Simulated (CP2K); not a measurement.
# BSiN2H5 (SMILES N[SiH]1BN1): AM1

What is the energy change on altering one bond length of BSiN2H5 at AM1? 

Program for the calculation: CP2K 2026.2.

2 further runs of the same task are left out: 2 set aside as unsound or not needed.

## 1. The molecule

The species is BSiN2H5 (9 atoms), meant as a singlet with charge 0. SMILES: `N[SiH]1BN1`. The coordinates come from a PBE0-D4/def2-TZVP relaxation. This is one conformer, not always the lowest.

Bond lengths: N1–Si2 1.702 Å, Si2–B3 1.914 Å, Si2–N4 1.755 Å, B3–N4 1.389 Å, N1–H5 1.006 Å, N1–H6 1.005 Å, Si2–H7 1.482 Å, B3–H8 1.190 Å, N4–H9 1.011 Å. Some angles: N1–Si2–B3 127.2°, N1–Si2–N4 121.8°, B3–Si2–N4 44.2°, Si2–B3–N4 61.8°, Si2–N4–B3 74.0°, N1–Si2–H7 105.5°, B3–Si2–H7 127.1°, N4–Si2–H7 113.4°, Si2–N1–H5 122.6°, Si2–N1–H6 123.2°.

## 2. The energy at AM1

Contents of job.inp:

```
&FORCE_EVAL
    METHOD Quickstep
    &DFT
        CHARGE 0
        MULTIPLICITY 1
        &QS
            METHOD AM1
            EPS_DEFAULT 1.0E-10
            &SE
                &COULOMB
                    CUTOFF [angstrom] 50
                    RC_RANGE [angstrom] 0
                &END
                &EXCHANGE
                    CUTOFF [angstrom] 50
                    RC_RANGE [angstrom] 0
                &END
            &END
        &END
        &POISSON
            PERIODIC NONE
            POISSON_SOLVER ANALYTIC
        &END
        &SCF
            SCF_GUESS ATOMIC
            EPS_SCF 1.0E-07
            MAX_SCF 80
            &DIAGONALIZATION
                ALGORITHM STANDARD
            &END
            &MIXING
                METHOD DIRECT_P_MIXING
                ALPHA 0.4
            &END
        &END
        &PRINT
            &MOMENTS
                PERIODIC F
                REFERENCE COM
                MAX_MOMENT 1
            &END
            &MO ON
                ENERGIES T
                OCCUPATION_NUMBERS T
                NDIGITS 6
                &EACH
                    QS_SCF 0
                &END
                ADD_LAST NUMERIC
            &END
            &HIRSHFELD OFF
            &END
        &END
    &END
    &SUBSYS
        &CELL
            ABC [angstrom] 19 21.2 18.9
            PERIODIC NONE
        &END
        &COORD
            N     -0.637800     1.588100     0.218200
            Si     0.258900     0.175500     0.530500
            B     -0.233900    -1.625800     0.110200
            N      0.650500    -0.971600    -0.738400
            H     -0.221300     2.503300     0.212900
            H     -1.561800     1.577300    -0.177300
            H      1.441200     0.620900     1.305200
            H     -0.741300    -2.702400     0.114400
            H      1.134000    -1.211600    -1.592900
        &END
        &TOPOLOGY
            &CENTER_COORDINATES
            &END
        &END
    &END
&END

&GLOBAL
    PROJECT job
    RUN_TYPE ENERGY
    PRINT_LEVEL MEDIUM
&END
```

Command:

```
$ OMP_NUM_THREADS=1 cp2k.psmp -i job.inp -o job.out
```

What it wrote:

```text
CP2K| version string:                                       CP2K version 2026.2
[...]
 GLOBAL| Method name                                                        CP2K
[...]
 GLOBAL| Run type                                                         ENERGY
[...]
                             - Atoms:                                          9
[...]
                             - Spherical basis functions:                     21
[...]
 Number of electrons:                                                         22
[...]
     1 P_Mix/Diag. 0.40E+00    0.0     0.76547642       -17.4925474950 -1.75E+01
[...]
    22 DIIS/Diag.  0.44E-07    0.0     0.00000007       -23.4003239632  0.00E+00
  *** SCF run converged in    22 steps ***
  Core-core repulsion energy [eV]:                           1195.90180164634535
  Core Hamiltonian energy [eV]:                             -1016.63161265188114
  Two-electron integral energy [eV]:                        -1632.05077344892243
  Electronic energy [eV]:                                   -1832.65699937634213
  Total energy [eV]:                                         -636.75519772999701
  Atomic reference energy [eV]:                               636.19844004715708
  Heat of formation [kcal/mol]:                               -12.83913819314922
[...]
 SE_DIPOLE| Moment [Debye]          0.28893871      -1.04878504       0.65200786
 SE_DIPOLE| Derivative [a.u.]       0.00000000       0.00000000       0.00000000
 ENERGY| Total FORCE_EVAL ( QS ) energy [hartree]            -23.400323963184899
[...]
```

Run time: 0.22 s. Hardware: 1 thread of Arm Neoverse V2, shared host.

## 3. The distorted shape at the same level

Contents of calc.inp:

```
&GLOBAL
 PROJECT calc
 RUN_TYPE ENERGY
 PRINT_LEVEL MEDIUM
&END GLOBAL
&FORCE_EVAL
 METHOD Quickstep
 &DFT
  &QS
   METHOD AM1
   EPS_DEFAULT 1.0E-10
   &SE
    &COULOMB
     CUTOFF [angstrom] 50
     RC_RANGE [angstrom] 0
    &END COULOMB
    &EXCHANGE
     CUTOFF [angstrom] 50
     RC_RANGE [angstrom] 0
    &END EXCHANGE
   &END SE
  &END QS
  &POISSON
   PERIODIC NONE
   POISSON_SOLVER ANALYTIC
  &END POISSON
  &SCF
   SCF_GUESS ATOMIC
   EPS_SCF 1.0E-07
   MAX_SCF 80
   &DIAGONALIZATION
    ALGORITHM STANDARD
   &END DIAGONALIZATION
   &MIXING
    METHOD DIRECT_P_MIXING
    ALPHA 0.4
   &END MIXING
  &END SCF
  &PRINT
   &MOMENTS
    PERIODIC F
    REFERENCE COM
    MAX_MOMENT 1
   &END MOMENTS
   &MO ON
    ENERGIES T
    OCCUPATION_NUMBERS T
    NDIGITS 6
    &EACH
     QS_SCF 0
    &END EACH
    ADD_LAST NUMERIC
   &END MO
   &HIRSHFELD OFF
   &END HIRSHFELD
  &END PRINT
 &END DFT
 &SUBSYS
  &CELL
   ABC 19.5 21.9 18.9
   PERIODIC NONE
  &END CELL
  &COORD
   N     -1.086148     2.294396     0.062051
   Si     0.258900     0.175500     0.530500
   B     -0.233900    -1.625800     0.110200
   N      0.650500    -0.971600    -0.738400
   H     -0.669648     3.209596     0.056751
   H     -2.010148     2.283596    -0.333449
   H      1.441200     0.620900     1.305200
   H     -0.741300    -2.702400     0.114400
   H      1.134000    -1.211600    -1.592900
  &END COORD
  &TOPOLOGY
   &CENTER_COORDINATES
   &END CENTER_COORDINATES
  &END TOPOLOGY
 &END SUBSYS
&END FORCE_EVAL
```

Command:

```
$ OMP_NUM_THREADS=1 cp2k.psmp -i calc.inp -o calc.out
```

What it wrote:

```text
CP2K| version string:                                       CP2K version 2026.2
[...]
 GLOBAL| Method name                                                        CP2K
[...]
 GLOBAL| Run type                                                         ENERGY
[...]
                             - Atoms:                                          9
[...]
                             - Spherical basis functions:                     21
[...]
 Number of electrons:                                                         22
[...]
     1 P_Mix/Diag. 0.40E+00    0.0     0.80618863       -17.6389852561 -1.76E+01
[...]
    40 DIIS/Diag.  0.70E-07    0.0     0.00000010       -23.2688847380 -5.68E-14
  *** SCF run converged in    40 steps ***
  Core-core repulsion energy [eV]:                           1092.64292101619435
  Core Hamiltonian energy [eV]:                             -1011.01444812727129
  Two-electron integral energy [eV]:                        -1429.61405481555335
  Electronic energy [eV]:                                   -1725.82147553504797
  Total energy [eV]:                                         -633.17855451885362
  Atomic reference energy [eV]:                               636.19844004715708
  Heat of formation [kcal/mol]:                                69.64022018988432
[...]
 SE_DIPOLE| Moment [Debye]         -1.43626110       2.14240358       0.79520010
 SE_DIPOLE| Derivative [a.u.]       0.00000000       0.00000000       0.00000000
 ENERGY| Total FORCE_EVAL ( QS ) energy [hartree]            -23.268884737969543
[...]
```

It took 0.24 s on 1 thread of Arm Neoverse V2, shared host.

## 4. Results

At AM1:

| quantity | value |
| --- | --- |
| first shape: total energy | -23.40032 Eh |
| first shape: dipole moment | 1.27 D |
| first shape: HOMO energy | -8.69 eV |
| first shape: heat of formation | -12.8 kcal/mol |
| distorted shape: total energy | -23.26888 Eh |
| distorted shape: dipole moment | 2.70 D |
| distorted shape: HOMO energy | -8.08 eV |
| distorted shape: heat of formation | 69.6 kcal/mol |
| energy change with the N1–Si2 bond stretched from 1.702 to 2.553 Å | 3.577 eV |

**Reading.** With the N1–Si2 bond stretched from 1.702 to 2.553 Å the energy rises by 3.58 eV (82 kcal/mol). The first shape isn't relaxed at this level, so the change isn't measured from a minimum.
